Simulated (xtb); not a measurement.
# triplet C2H5ClSSi: a chain of runs

We compute a geometry optimisation (triplet C2H5ClSSi, GFN1-xTB), then vibrational wavenumbers (triplet C2H5ClSSi, GFN1-xTB) of C2H5ClSSi. 

The results are computed with xtb 6.7.1.

2 further runs of the same task are left out: 2 set aside as unsound or not needed.

## 1. The system as given

The species is C2H5ClSSi (10 atoms), meant as a triplet with charge 0. SMILES of the parent species: `C=C(S)[SiH2]Cl`. The shape comes from a force field and isn't a relaxed structure. This is one conformer, not always the lowest. That shape belongs to the parent species and isn't relaxed for this state. The run starts from this shape.

Bond lengths: C1–C2 1.364 Å, C2–S3 1.744 Å, C2–Si4 1.860 Å, Si4–Cl5 2.116 Å, C1–H6 1.135 Å, C1–H7 1.037 Å, S3–H8 1.339 Å, Si4–H9 1.480 Å, Si4–H10 1.449 Å. Some angles: C1–C2–S3 118.9°, C1–C2–Si4 126.1°, S3–C2–Si4 114.8°, C2–Si4–Cl5 100.9°, C2–C1–H6 117.0°, C2–C1–H7 125.2°, C2–S3–H8 99.1°, C2–Si4–H9 112.8°, C2–Si4–H10 114.9°, Cl5–Si4–H9 105.6°.

## 2. A structure relaxation at GFN1-xTB (GBSA chcl3, reference state reference) (run 1)

Input file input.inp:

```
$scc
   guess=sad
$end
```

Input file mol.coord:

```
$coord
      0.302734125165     -1.223975610920      2.468927181824  c
      0.280246384282     -0.694852296025     -0.053101304102  c
      0.905556758921     -3.120315776982     -2.194349975915  s
     -0.140595623672      2.479509648121     -1.501198433403  si
     -4.054218427772      3.058143787482     -0.924642992779  cl
     -0.213916997308      0.374354745288      3.801939990135  h
      0.604334414655     -2.996160770594      3.249006126069  h
      1.134213620000     -5.043867999239     -0.566728864775  h
      1.138182044862      4.506240916783     -0.057636646801  h
      0.200499941823      2.564169378505     -4.216545901877  h
$end
```

Command:

```sh
$ xtb mol.coord --gfn 1 -I input.inp -o vtight --norestart --wbo --gbsa chcl3 reference --chrg 0 --uhf 2 > out.txt
```

Log:

```text
* xtb version 6.7.1
[...]
      * Solvation model:               GBSA
        Solvent                        chcl3
[...]
        Solvent mass                       1.1938E+02 g/mol
[...]
          :  # basis functions                  48          :
[...]
          :  # electrons                        30          :
[...]
          :  Hamiltonian                  GFN1-xTB          :
[...]
          :  net charge                          0          :
          :  unpaired electrons                  2          :
[...]
   *** convergence criteria satisfied after 10 iterations ***
[...]
   *** GEOMETRY OPTIMIZATION CONVERGED AFTER 69 ITERATIONS ***
[...]
   *** convergence criteria satisfied after 3 iterations ***
[...]
         ::                     SUMMARY                     ::
         :::::::::::::::::::::::::::::::::::::::::::::::::::::
         :: total energy             -16.683880295850 Eh    ::
         :: total w/o Gsasa/hb       -16.674871210023 Eh    ::
         :: gradient norm              0.000108444554 Eh/a0 ::
         :: HOMO-LUMO gap              4.190098326861 eV    ::
         ::.................................................::
         :: SCC energy               -16.807507068756 Eh    ::
         :: -> electrostatic           0.005107556318 Eh    ::
         :: -> Gsolv                  -0.011124942408 Eh    ::
         ::    -> Gelec               -0.002115856581 Eh    ::
         ::    -> Gsasa               -0.011172591215 Eh    ::
         ::    -> Ghb                  0.000000000000 Eh    ::
         ::    -> Gshift               0.002163505388 Eh    ::
         :: repulsion energy           0.128295252096 Eh    ::
         :: dispersion energy         -0.004668479190 Eh    ::
         :: halogen bond corr.         0.000000000000 Eh    ::
[...]
        16        1.0000           -0.3335330              -9.0759 (HOMO)
        17                         -0.1795497              -4.8858 (LUMO)
[...]
     #   Z sym  total        # sym  WBO       # sym  WBO       # sym  WBO
 ---------------------------------------------------------------------------
     1   6 c    3.365 --     2 c    1.189     7 h    0.962     6 h    0.962
                             4 si   0.115
     2   6 c    3.607 --     1 c    1.189     3 s    1.178     4 si   1.141
     3  16 s    2.352 --     2 c    1.178     8 h    0.957
     4  14 si   4.636 --     5 cl   1.420     2 c    1.141    10 h    0.927
                             9 h    0.927     1 c    0.115
     5  17 cl   1.480 --     4 si   1.420
     6   1 h    1.005 --     1 c    0.962
     7   1 h    1.005 --     1 c    0.962
     8   1 h    0.993 --     3 s    0.957
     9   1 h    0.991 --     4 si   0.927
    10   1 h    0.991 --     4 si   0.927
 ---------------------------------------------------------------------------
[...]
          | TOTAL ENERGY              -16.683880295850 Eh   |
          | GRADIENT NORM               0.000108444554 Eh/α |
          | HOMO-LUMO GAP               4.190098326861 eV   |
           -------------------------------------------------
[...]
```

Standard error:

```text
normal termination of xtb
```

Run time: 0.75 s. Hardware: 1 thread of Intel Xeon Platinum 8375C at 2.90GHz (Ice Lake), shared host.

Steps, from the record of the run:

| step | energy from the first frame kept (eV) |
| --- | --- |
| 0 | 0.0000 |
| 3 | -0.6014 |
| 6 | -0.7109 |
| 9 | -0.9658 |
| 12 | -0.8801 |
| 15 | -1.0985 |
| 18 | -1.1428 |
| 21 | -1.1595 |
| 24 | -1.1661 |
| 27 | -1.1680 |
| 30 | -1.1694 |
| 33 | -1.1710 |
| 36 | -1.1731 |
| 39 | -1.1662 |
| 42 | -1.1814 |
| 45 | -1.1838 |
| 48 | -1.1868 |
| 51 | -1.1898 |
| 54 | -1.1920 |
| 57 | -1.1945 |
| 60 | -1.1985 |
| 63 | -1.2002 |
| 66 | -1.2004 |
| 68 | -1.2004 |

After the run. Bond lengths: C1–C2 1.436 Å, C2–S3 1.768 Å, C2–Si4 1.851 Å, Si4–Cl5 2.013 Å, C1–H6 1.083 Å, C1–H7 1.083 Å, S3–H8 1.326 Å, Si4–H9 1.454 Å, Si4–H10 1.454 Å. Some angles: C1–C2–S3 118.2°, C1–C2–Si4 120.0°, S3–C2–Si4 121.8°, C2–Si4–Cl5 112.3°, C2–C1–H6 121.8°, C2–C1–H7 121.8°, C2–S3–H8 97.1°, C2–Si4–H9 109.7°, C2–Si4–H10 109.7°, Cl5–Si4–H9 108.6°.

## 3. Multiplicity 3: the harmonic vibrations at GFN1-xTB (GBSA chcl3, reference state reference) (run 2)

Input file xtb.inp:

```
$thermo
   scale=0.99
$scc
   guess=sad
$end
```

Input file coord:

```
$coord
      1.735770137253     -1.287413716924      1.842445176988  c
     -0.193470160639     -0.686669781905      0.029687597418  c
     -2.246714286829     -3.131295085766     -0.957713199960  s
     -0.480047127439      2.574430591361     -1.204473637314  si
     -3.307493149626      2.922102403770     -3.725084828646  cl
      1.390347098932     -1.186785800787      3.856194027173  h
      3.575645286711     -1.973932320739      1.269555805046  h
     -1.247861749135     -4.956222501578      0.440419570605  h
     -0.940592281271      4.314320331566      0.871163743452  h
      1.871471370262      3.314730800684     -2.416525076388  h
$end
```

Command:

```sh
$ xtb coord -I xtb.inp --gfn 1 --gbsa chcl3 reference --hess --uhf 2 --norestart --wbo -P 1 > coord.out
```

Log:

```text
* xtb version 6.7.1
[...]
      * Solvation model:               GBSA
        Solvent                        chcl3
[...]
        Solvent mass                       1.1938E+02 g/mol
[...]
          :  # basis functions                  48          :
[...]
          :  # electrons                        30          :
[...]
          :  Hamiltonian                  GFN1-xTB          :
[...]
          :  net charge                          0          :
          :  unpaired electrons                  2          :
[...]
   *** convergence criteria satisfied after 10 iterations ***
[...]
         ::                     SUMMARY                     ::
         :::::::::::::::::::::::::::::::::::::::::::::::::::::
         :: total energy             -16.683880294547 Eh    ::
         :: total w/o Gsasa/hb       -16.674871209119 Eh    ::
         :: gradient norm              0.000114040697 Eh/a0 ::
         :: HOMO-LUMO gap              4.190104699334 eV    ::
         ::.................................................::
         :: SCC energy               -16.807508004872 Eh    ::
         :: -> electrostatic           0.005107631208 Eh    ::
         :: -> Gsolv                  -0.011124987949 Eh    ::
         ::    -> Gelec               -0.002115902522 Eh    ::
         ::    -> Gsasa               -0.011172590816 Eh    ::
         ::    -> Ghb                  0.000000000000 Eh    ::
         ::    -> Gshift               0.002163505388 Eh    ::
         :: repulsion energy           0.128296191251 Eh    ::
         :: dispersion energy         -0.004668480926 Eh    ::
         :: halogen bond corr.         0.000000000000 Eh    ::
[...]
        16        1.0000           -0.3335334              -9.0759 (HOMO)
        17                         -0.1795499              -4.8858 (LUMO)
[...]
 projected vibrational frequencies (cm⁻¹)
eigval :       -0.00    -0.00    -0.00    -0.00     0.00     0.00
eigval :       38.71    72.58   195.51   204.47   249.41   285.26
eigval :      413.26   425.25   511.41   519.26   594.35   636.07
eigval :      770.43   843.48   891.73   909.17   948.76  1207.74
eigval :     1355.66  2162.76  2192.89  2627.41  3072.06  3109.61
 reduced masses (amu)
   1: 17.67   2: 26.52   3: 31.56   4: 26.15   5: 27.69   6: 27.11   7: 19.89   8: 29.38
   9: 19.84  10:  6.63  11: 17.55  12:  4.85  13:  3.95  14:  4.48  15:  6.89  16: 22.37
[...]
          | TOTAL ENERGY              -16.683880295583 Eh   |
          | TOTAL ENTHALPY            -16.620049970326 Eh   |
          | TOTAL FREE ENERGY         -16.662428186096 Eh   |
          | GRADIENT NORM               0.000114123253 Eh/α |
[...]
```

Standard error:

```text
normal termination of xtb
```

It also wrote vibspectrum:

```text
$vibrational spectrum
#  mode     symmetry     wave number   IR intensity    selection rules
#                         cm**(-1)      (km*mol⁻¹)        IR
     1                      -0.00         0.00000          -
     2                      -0.00         0.00000          -
     3                      -0.00         0.00000          -
     4                      -0.00         0.00000          -
     5                       0.00         0.00000          -
     6                       0.00         0.00000          -
     7        a             38.71         0.01190         YES
     8        a             72.58         1.44625         YES
     9        a            195.51        11.76048         YES
    10        a            204.47        22.89272         YES
    11        a            249.41         5.96642         YES
    12        a            285.26        21.94188         YES
    13        a            413.26        49.25646         YES
    14        a            425.25        75.62752         YES
    15        a            511.41       191.41177         YES
    16        a            519.26        16.97317         YES
    17        a            594.35       230.03326         YES
    18        a            636.07         1.00457         YES
    19        a            770.43       599.23742         YES
    20        a            843.48         2.33892         YES
    21        a            891.73       320.44405         YES
    22        a            909.17         0.05599         YES
    23        a            948.76        34.17267         YES
    24        a           1207.74        73.69540         YES
    25        a           1355.66         8.24931         YES
    26        a           2162.76       358.54227         YES
    27        a           2192.89       183.62207         YES
    28        a           2627.41       181.89103         YES
    29        a           3072.06        14.65541         YES
    30        a           3109.61         6.34096         YES
$end
```

Run time: 0.68 s. Hardware: 1 thread of Intel Xeon Platinum 8375C at 2.90GHz (Ice Lake), shared host.

## 4. Results

| quantity | value |
| --- | --- |
| run 1, GFN1-xTB: total energy at the end | -16.68388 Eh |
| run 1, GFN1-xTB: dipole moment | 3.00 D |
| run 1, GFN1-xTB: HOMO energy (partly filled) | -9.08 eV |
| run 1, GFN1-xTB: LUMO energy | -4.89 eV |
| run 1, GFN1-xTB: dispersion energy | -12.26 kJ/mol |
| run 1, GFN1-xTB: solvent term in the energy | -29.2 kJ/mol |
| multiplicity 3: total energy | -16.68388 Eh |
| multiplicity 3: dipole moment | 3.00 D |
| multiplicity 3: HOMO energy (partly filled) | -9.08 eV |
| multiplicity 3: LUMO energy | -4.89 eV |
| multiplicity 3: dispersion energy | -12.26 kJ/mol |
| multiplicity 3: solvent term in the energy | -29.2 kJ/mol |
| multiplicity 3: lowest harmonic wavenumber | 39 cm⁻¹ |
| multiplicity 3: highest harmonic wavenumber | 3110 cm⁻¹ |
| multiplicity 3: zero-point energy | 143.5 kJ/mol |

**Reading.** The optimisation (run 1, GFN1-xTB) took 69 steps and changed the energy by -1.200 eV. All 24 modes (multiplicity 3) are real, so the shape is a minimum at this level. Mulliken charges (multiplicity 3) run from -0.10 on Cl5 to +0.24 on Si4.
